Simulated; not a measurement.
# Cu12CO slab, Cu12 slab: relaxing the atoms and phonons

The task, for Cu12CO slab, Cu12 slab: 3 runs in a chain (relaxing the atoms and phonons).

Method: DFT PBE, scalar-relativistic, plane waves, PAW.

## 1. The system as given

Symmetry: P1, No. 1, triclinic system. The conventional cell has a = 4.427 Å, b = 4.427 Å, c = 24.261 Å, α = 90.00°, β = 90.00°, γ = 120.00°. Cu (site symmetry 1) has 12 Cu at 2.55 to 2.56 Å as nearest neighbours. Around Cu (site symmetry 1) lie 9 Cu at 2.55 to 2.56 Å. Cu (site symmetry 1) is surrounded by 1 C at 1.88 Å. Only part of the 14 independent sites is listed.

Coordinates:

```xyz
14
Lattice="4.4275 0.0000 0.0000 2.2137 3.8343 0.0000 0.0000 0.0000 24.2614" Properties=species:S:1:pos:R:3 pbc="T T T"
Cu    1.4777    2.5528   11.0871
Cu    3.6915    3.8309   11.0871
Cu    0.7516    1.2814   13.1742
Cu    2.2157    1.2882    9.0000
Cu    3.6915    1.2748   11.0871
Cu    2.9653    2.5595   13.1742
Cu    2.2157    1.2882   15.2614
Cu    4.4294    2.5663    9.0000
Cu    4.4294    2.5663   15.2614
Cu    2.9653    0.0033   13.1742
Cu    4.4294    0.0101    9.0000
Cu    4.4294    0.0101   15.2614
C     2.2157    1.2882   17.1414
O     2.2157    1.2882   18.3114
```

## 2. Relaxing the atoms: Cu12CO slab, no spin

File input.yaml:

```yaml
crystal:
  lattice:
    - [4.4274527101, 0.0, 0.0]
    - [2.213726355, 3.834286521, 0.0]
    - [0.0, 0.0, 24.2613636694]
  atoms:
    - { symbol: Cu, position: [0.0008723832, 0.6657942835, 0.4569867289] }
    - { symbol: Cu, position: [0.3342057165, 0.9991276168, 0.4569867289] }
    - { symbol: Cu, position: [0.0026449869, 0.3342057165, 0.5430132711] }
    - { symbol: Cu, position: [0.3324609502, 0.3359783202, 0.3709601868] }
    - { symbol: Cu, position: [0.6675390498, 0.3324609502, 0.4569867289] }
    - { symbol: Cu, position: [0.3359783202, 0.6675390498, 0.5430132711] }
    - { symbol: Cu, position: [0.3324609502, 0.3359783202, 0.6290398132] }
    - { symbol: Cu, position: [0.6657942835, 0.6693116535, 0.3709601868] }
    - { symbol: Cu, position: [0.6657942835, 0.6693116535, 0.6290398132] }
    - { symbol: Cu, position: [0.6693116535, 0.0008723832, 0.5430132711] }
    - { symbol: Cu, position: [0.9991276168, 0.0026449869, 0.3709601868] }
    - { symbol: Cu, position: [0.9991276168, 0.0026449869, 0.6290398132] }
    - { symbol: C, position: [0.3324609502, 0.3359783202, 0.7065292744] }
    - { symbol: O, position: [0.3324609502, 0.3359783202, 0.7547540987] }
scf:
  occupations: { method: gaussian, width: 0.1 }
output:
  forces: true
  write_density: true
  write_potential: true
  elf: true
  volumetric_format: npy
hamiltonian:
  xc: pbe
kpoints:
  mp_grid: { grid: [7, 7, 1] }
efield:
  axis: 3
  dipole_correction: true
relax:
  f_tol: 0.01
  max_steps: 80
  constraints: [{ sites: [0, 1, 3, 4, 7, 10] }]
```

Started as:

```bash
dft run input.yaml --threads 8 --pin off --max-ram 12288MiB --backend cpu --events-out ev --progress --plain --runs-dir out
```

The program printed, shortened:

```text
Warning: RAYON_NUM_THREADS=8 ignored (pool sized by the plan → 8); use --threads N
[...]
Pseudopotentials: kind: paw
Pseudopotential: Cu, paw, valence charge 19, recommended cutoff 420 eV (normal), Cu.paw
Pseudopotential: C, paw, valence charge 4, recommended cutoff 420 eV (normal), C.paw
Pseudopotential: O, paw, valence charge 6, recommended cutoff 420 eV (normal), O.paw
Functional definition: PBE
[...]
Crystal: 14 atoms, lattice volume = 411.864 Å³
Basis set: ecut = 420 eV, 8115 PW (Γ), exchange–correlation on 60×60×360 points (8 copies of the dense FFT grid, shifted against one another)
Bands: 143, of which v1, the nominal top of the filled ones, is band 119 counted from 1 (118 counted from 0)
Symmetry: 1 space group operations
Space group: P1 (ITA 1), of the structure as read, at distance tolerance 7.4e-5 Å
k-points: 25 of 49 (time reversal used)
[...]
SCF iter   1: F=—  HF=-80316.539216 eV  |F-HF|=—  |Δ(HF+E_count)|=         —  Δρ=4.69e-3  dr2=6.10e-1  ethr=1.77e-3  p=-0.103 e·Å  D=-4.52e-2 V/Å  ΔV_dip=1.10 eV  dr2_dipole=3.66e-1  V_vac-E_F(+/−)=5.79/4.69 eV  ⟨swp⟩=6.6  Hψ=14498  notcnv=0  defer=204
[...]
relax step   1: F+E_penalty+E_count = -80316.52475322 eV  Δ(F+E_penalty+E_count) = +0.000e0 eV  max|allowed force component| = 1.829e0 eV/Å  Δτ_max = 0.0000 Å  (9 SCF iters, dr2 threshold 2.50e-6 eV, accepted)
[...]
relax step   4: F+E_penalty+E_count = -80316.57738692 eV  Δ(F+E_penalty+E_count) = -9.589e-4 eV  max|allowed force component| = 3.774e-2 eV/Å  Δτ_max = 0.0241 Å  (8 SCF iters, dr2 threshold 5.37e-7 eV, accepted)
[...]
WARN: The output density's exchange-correlation potential varies sharply where the density is thin. Do not read a vacuum level from v_tot or v_xc, or from such a field of the output density. On a cell that repeats whose density bears no net charge and no dipole along the vacuum's axis use [...]
  atom   2  Cu    -0.03418817    -0.04904642    -0.01692619
  atom   3  Cu     0.00005627    -0.00013577    -0.00219855
  atom   4  Cu     0.00010815    -0.00916561     0.05395580
  atom   5  Cu     0.06817322     0.01008945    -0.01703021
  atom   6  Cu    -0.00003201    -0.00010330    -0.00222702
  atom   7  Cu     0.00004411    -0.00005143     0.00144206
  atom   8  Cu     0.00018059    -0.01009779    -0.00030532
[...]
--- Band table (eV; the first three rows and the last of 25) ---
[...]
--- Relaxed structure (5 steps of the walk, 5 accepted, 0 SCFs on fresh bases) ---
  F+E_penalty+E_count = -80316.57741429 eV   max|allowed force component| = 2.227e-3 eV/Å
  atoms:
    - { symbol: Cu, position: [0.0008723831999999376, 0.6657942835, 0.4569867289] }
    - { symbol: Cu, position: [0.3342057164999999, 0.9991276168, 0.4569867289] }
    - { symbol: Cu, position: [0.004941917752834674, 0.33253170106119245, 0.5432419152790259] }
    - { symbol: Cu, position: [0.33246095019999994, 0.3359783202, 0.3709601868] }
    - { symbol: Cu, position: [0.6675390498, 0.3324609502, 0.4569867289] }
    - { symbol: Cu, position: [0.3341946727515158, 0.6617763306719426, 0.5432423010714565] }
    - { symbol: Cu, position: [0.3341455600967709, 0.3326563990424282, 0.6330798319743225] }
    - { symbol: Cu, position: [0.6657942834999999, 0.6693116535, 0.3709601868] }
    - { symbol: Cu, position: [0.6674744974135931, 0.6659973521236381, 0.6269071512539479] }
    - { symbol: Cu, position: [0.6634518263332465, 0.0032745202848714332, 0.543241701269324] }
    - { symbol: Cu, position: [0.9991276168, 0.0026449869, 0.3709601868] }
    - { symbol: Cu, position: [1.0008079268435655, -0.0006683556411221729, 0.6269071656680978] }
    - { symbol: C, position: [0.3338930271645101, 0.3331877672689242, 0.7091712860619015] }
    - { symbol: O, position: [0.3336118845942921, 0.3336633863817035, 0.7565830418046815] }
```

Wall time 86 s (8 threads of Intel Xeon Platinum 8375C at 2.90GHz (Ice Lake), shared host); peak memory 3.4 GiB.

Relaxation path:

```csv
step,E - E(step 1) (eV/cell),largest force component (eV/Å)
1,0.0000,1.8287
2,-0.0337,0.4514
3,-0.0517,0.0927
4,-0.0526,0.0377
5,-0.0527,0.0022
```

Step 1 is the start.

The cell repeats along c, and a dipole correction in the vacuum removes the field between the copies.

Atoms 1, 2, 4, 5, 8, 11 (counted from 1; the input counts from 0) are held at their places.

Density in a lattice plane of the grid's cell (edges 4.43 and 24.26 Å, at 0.332 of the third edge), which holds Cu and C and O.

Ten even steps from ' ' (0.00 e/Å³) to '@' (49.33 e/Å³):
```
            
            
            
            
    ..      
            
    --      
            
@@          
            
        @@  
            
    ..      
            
            
            
            
            
            
            
```
Columns run along the first of these edges and rows up along the second, over one cell in 6 and 20 even steps from the bottom left corner. Atoms in the plane (fractional): Cu at (0.00, 0.54), Cu at (0.33, 0.37), Cu at (0.67, 0.46), Cu at (0.33, 0.63), C at (0.33, 0.71), O at (0.33, 0.76).

ELF in the same plane.

Values, 12 rows by 6 columns:
```
0.00 0.00 0.00 0.00 0.00 0.00
0.00 0.04 0.08 0.04 0.01 0.00
0.13 0.73 0.40 0.73 0.14 0.00
0.20 0.24 0.22 0.24 0.21 0.22
0.17 0.23 0.27 0.27 0.24 0.20
0.18 0.22 0.23 0.22 0.18 0.23
0.23 0.23 0.20 0.20 0.16 0.19
0.29 0.16 0.16 0.16 0.28 0.25
0.01 0.01 0.01 0.01 0.01 0.01
0.00 0.00 0.00 0.00 0.00 0.00
0.00 0.00 0.00 0.00 0.00 0.00
0.00 0.00 0.00 0.00 0.00 0.00
```
Columns run along the first of these edges and rows up along the second, over one cell in 6 and 12 even steps from the bottom left corner. Atoms in the plane (fractional): Cu at (0.00, 0.54), Cu at (0.33, 0.37), Cu at (0.67, 0.46), Cu at (0.33, 0.63), C at (0.33, 0.71), O at (0.33, 0.76).

Both are smooth fields of the valence electrons: close to the nuclei they are not physical.

The highest ELF values outside the cores: 0.94 in the shell around C, 0.5 Å from C; 0.90 beside O, off the lines to its neighbours, 0.5 Å from O; 0.84 on the C–O line, 0.5 Å from C.

## 3. Phonons

It takes the final geometry of step 2.

File input.yaml:

```yaml
crystal:
  lattice:
    - [4.4274527101, 0.0, 0.0]
    - [2.213726355, 3.834286521, 0.0]
    - [0.0, 0.0, 24.2613636694]
  atoms:
    - { symbol: Cu, position: [0.0008723832, 0.6657942835, 0.4569867289] }
    - { symbol: Cu, position: [0.3342057165, 0.9991276168, 0.4569867289] }
    - { symbol: Cu, position: [0.0049419178, 0.3325317011, 0.5432419153] }
    - { symbol: Cu, position: [0.3324609502, 0.3359783202, 0.3709601868] }
    - { symbol: Cu, position: [0.6675390498, 0.3324609502, 0.4569867289] }
    - { symbol: Cu, position: [0.3341946728, 0.6617763307, 0.5432423011] }
    - { symbol: Cu, position: [0.3341455601, 0.332656399, 0.633079832] }
    - { symbol: Cu, position: [0.6657942835, 0.6693116535, 0.3709601868] }
    - { symbol: Cu, position: [0.6674744974, 0.6659973521, 0.6269071513] }
    - { symbol: Cu, position: [0.6634518263, 0.0032745203, 0.5432417013] }
    - { symbol: Cu, position: [0.9991276168, 0.0026449869, 0.3709601868] }
    - { symbol: Cu, position: [1.0008079268, -0.0006683556, 0.6269071657] }
    - { symbol: C, position: [0.3338930272, 0.3331877673, 0.7091712861] }
    - { symbol: O, position: [0.3336118846, 0.3336633864, 0.7565830418] }
scf:
  occupations: { method: gaussian, width: 0.1 }
output: {}
hamiltonian:
  xc: pbe
kpoints:
  mp_grid: { grid: [7, 7, 1] }
efield:
  axis: 3
  dipole_correction: true
phonons:
  method: fd
  supercell: [1, 1, 1]
  amplitude: 0.015
  rigid_motions: translations
  displaced_sites: [12, 13]
```

Started as:

```bash
dft run input.yaml --threads 8 --pin off --max-ram 12288MiB --backend cpu --events-out ev --progress --plain --runs-dir out
```

The program printed, shortened:

```text
Warning: RAYON_NUM_THREADS=8 ignored (pool sized by the plan → 8); use --threads N
[...]
[... 5 set-up lines as earlier in the session ...]
[...]
Crystal: 14 atoms, lattice volume = 411.864 Å³
Basis set: ecut = 420 eV, 8115 PW (Γ), exchange–correlation on 60×60×360 points (8 copies of the dense FFT grid, shifted against one another)
Bands: 143, of which v1, the nominal top of the filled ones, is band 119 counted from 1 (118 counted from 0)
[... 1 set-up line as earlier in the session ...]
k-points: 25 of 49 (time reversal used)
[...]
  symmetry images taken by strict's conditions (phonons.symmetry_images: auto; settled by no image being taken that strict refuses)
  force constants formed among 2 of 14 sites (C 12, O 13); the other 12 at rest. The modes move the named sites alone.
  the frequencies, the zero-point energy and the sums are of the block with the acoustic sum rule laid on its rows. Row sums over every site: 1.6e-4 eV/Å² at the most
  transpose residual: 3.6e-4 eV/Å²
  largest component of a force at the reference: 1.7e-3 eV/Å on a named site, 6.9e-2 eV/Å on a site at rest
  frequencies among the named sites at Γ of the cell (cm⁻¹): 26.02 26.03 287.13 287.15 333.87 2037.29
  unstable modes among the named sites: 0
  frequencies as built, with no sum rule (cm⁻¹): 26.01 26.02 287.13 287.15 333.87 2037.29
  zero-point energy: 0.185821 eV/cell   skipped modes (ω ≤ 0): 0
  not written: the harmonic force-constant file, the file of eigenvectors (these modes' are written with the force constants), the density of states and the dispersion, which are of every site
```

Run time: 3.4 min. Hardware: 8 threads of Intel Xeon Platinum 8375C at 2.90GHz (Ice Lake), shared host; peak memory 3.3 GiB.

[end of part 1 of 2]
